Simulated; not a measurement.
# SnP2O7: the cost of one run

Method: DFT, PBE, plane-wave PAW, default files, scalar-relativistic, as far as a step names no other.

## 1. The structure to begin with

The structure is cubic, space group Pa-3 (No. 205). Conventional cell: a = 8.250 Å, b = 8.250 Å, c = 8.250 Å, α = 90.00°, β = 90.00°, γ = 90.00°. Sn (site symmetry -3) is surrounded by 6 O at 2.04 Å. P (site symmetry 3) has 4 O at 1.47 to 1.48 Å as nearest neighbours. O (site symmetry -3) has 2 P at 1.48 Å as nearest neighbours. O (site symmetry 1) is surrounded by 1 P at 1.47 Å and 1 Sn at 2.04 Å.

As a file:

```
Sn P O
1.0
     8.25000    0.00000    0.00000
     0.00000    8.25000    0.00000
     0.00000    0.00000    8.25000
Sn P O
4 8 28
Direct
  0.00000 0.00000 0.00000
  0.50000 0.00000 0.50000
  0.50000 0.50000 0.00000
  0.00000 0.50000 0.50000
  0.39620 0.39620 0.39620
  0.10380 0.60380 0.89620
  0.89620 0.10380 0.60380
  0.60380 0.89620 0.10380
  0.60380 0.60380 0.60380
  0.89620 0.39620 0.10380
  0.10380 0.89620 0.39620
  0.39620 0.10380 0.89620
  0.50000 0.50000 0.50000
  0.00000 0.50000 0.00000
  0.00000 0.00000 0.50000
  0.50000 0.00000 0.00000
  0.44700 0.22600 0.41400
  0.05300 0.77400 0.91400
  0.94700 0.27400 0.58600
  0.55300 0.72600 0.08600
  0.41400 0.44700 0.22600
  0.91400 0.05300 0.77400
  0.58600 0.94700 0.27400
  0.08600 0.55300 0.72600
  0.22600 0.41400 0.44700
  0.77400 0.91400 0.05300
  0.27400 0.58600 0.94700
  0.72600 0.08600 0.55300
  0.55300 0.77400 0.58600
  0.94700 0.22600 0.08600
  0.05300 0.72600 0.41400
  0.44700 0.27400 0.91400
  0.58600 0.55300 0.77400
  0.08600 0.94700 0.22600
  0.41400 0.05300 0.72600
  0.91400 0.44700 0.27400
  0.77400 0.58600 0.55300
  0.22600 0.08600 0.94700
  0.72600 0.41400 0.05300
  0.27400 0.91400 0.44700
```

## 2. Gradients at the starting positions

The input, input.yaml:

```yaml
crystal:
  lattice:
    - [8.25, 0.0, 0.0]
    - [0.0, 8.25, 0.0]
    - [0.0, 0.0, 8.25]
  atoms:
    - { symbol: Sn, position: [0.0, 0.0, 0.0] }
    - { symbol: Sn, position: [0.5, 0.0, 0.5] }
    - { symbol: Sn, position: [0.5, 0.5, 0.0] }
    - { symbol: Sn, position: [0.0, 0.5, 0.5] }
    - { symbol: P, position: [0.3962, 0.3962, 0.3962] }
    - { symbol: P, position: [0.1038, 0.6038, 0.8962] }
    - { symbol: P, position: [0.8962, 0.1038, 0.6038] }
    - { symbol: P, position: [0.6038, 0.8962, 0.1038] }
    - { symbol: P, position: [0.6038, 0.6038, 0.6038] }
    - { symbol: P, position: [0.8962, 0.3962, 0.1038] }
    - { symbol: P, position: [0.1038, 0.8962, 0.3962] }
    - { symbol: P, position: [0.3962, 0.1038, 0.8962] }
    - { symbol: O, position: [0.5, 0.5, 0.5] }
    - { symbol: O, position: [0.0, 0.5, 0.0] }
    - { symbol: O, position: [0.0, 0.0, 0.5] }
    - { symbol: O, position: [0.5, 0.0, 0.0] }
    - { symbol: O, position: [0.447, 0.226, 0.414] }
    - { symbol: O, position: [0.053, 0.774, 0.914] }
    - { symbol: O, position: [0.947, 0.274, 0.586] }
    - { symbol: O, position: [0.553, 0.726, 0.086] }
    - { symbol: O, position: [0.414, 0.447, 0.226] }
    - { symbol: O, position: [0.914, 0.053, 0.774] }
    - { symbol: O, position: [0.586, 0.947, 0.274] }
    - { symbol: O, position: [0.086, 0.553, 0.726] }
    - { symbol: O, position: [0.226, 0.414, 0.447] }
    - { symbol: O, position: [0.774, 0.914, 0.053] }
    - { symbol: O, position: [0.274, 0.586, 0.947] }
    - { symbol: O, position: [0.726, 0.086, 0.553] }
    - { symbol: O, position: [0.553, 0.774, 0.586] }
    - { symbol: O, position: [0.947, 0.226, 0.086] }
    - { symbol: O, position: [0.053, 0.726, 0.414] }
    - { symbol: O, position: [0.447, 0.274, 0.914] }
    - { symbol: O, position: [0.586, 0.553, 0.774] }
    - { symbol: O, position: [0.086, 0.947, 0.226] }
    - { symbol: O, position: [0.414, 0.053, 0.726] }
    - { symbol: O, position: [0.914, 0.447, 0.274] }
    - { symbol: O, position: [0.774, 0.586, 0.553] }
    - { symbol: O, position: [0.226, 0.086, 0.947] }
    - { symbol: O, position: [0.726, 0.414, 0.053] }
    - { symbol: O, position: [0.274, 0.914, 0.447] }
kpoints:
  mp_grid: { grid: [3, 3, 3] }
scf:
  occupations: { method: fermi_dirac, width: 0.02 }
hamiltonian:
  xc: pbe
  pseudopotentials: { kind: paw }
output:
  forces: true
  stress: true
  populations: true
  efg:
    quadrupole_moments_barn: { Sn: -0.132, O: -0.02558 }
    contact_densities: true
```

On the command line:

```bash
dft run input.yaml --threads 1 --pin off --max-ram 3072MiB --backend cpu --events-out ev --progress --plain --runs-dir out
```

Q: Estimate wall time and peak memory on 1 thread of AMD EPYC 7R43 (Zen 3), shared host.

About 82 s, with a peak of 1.1 GiB.
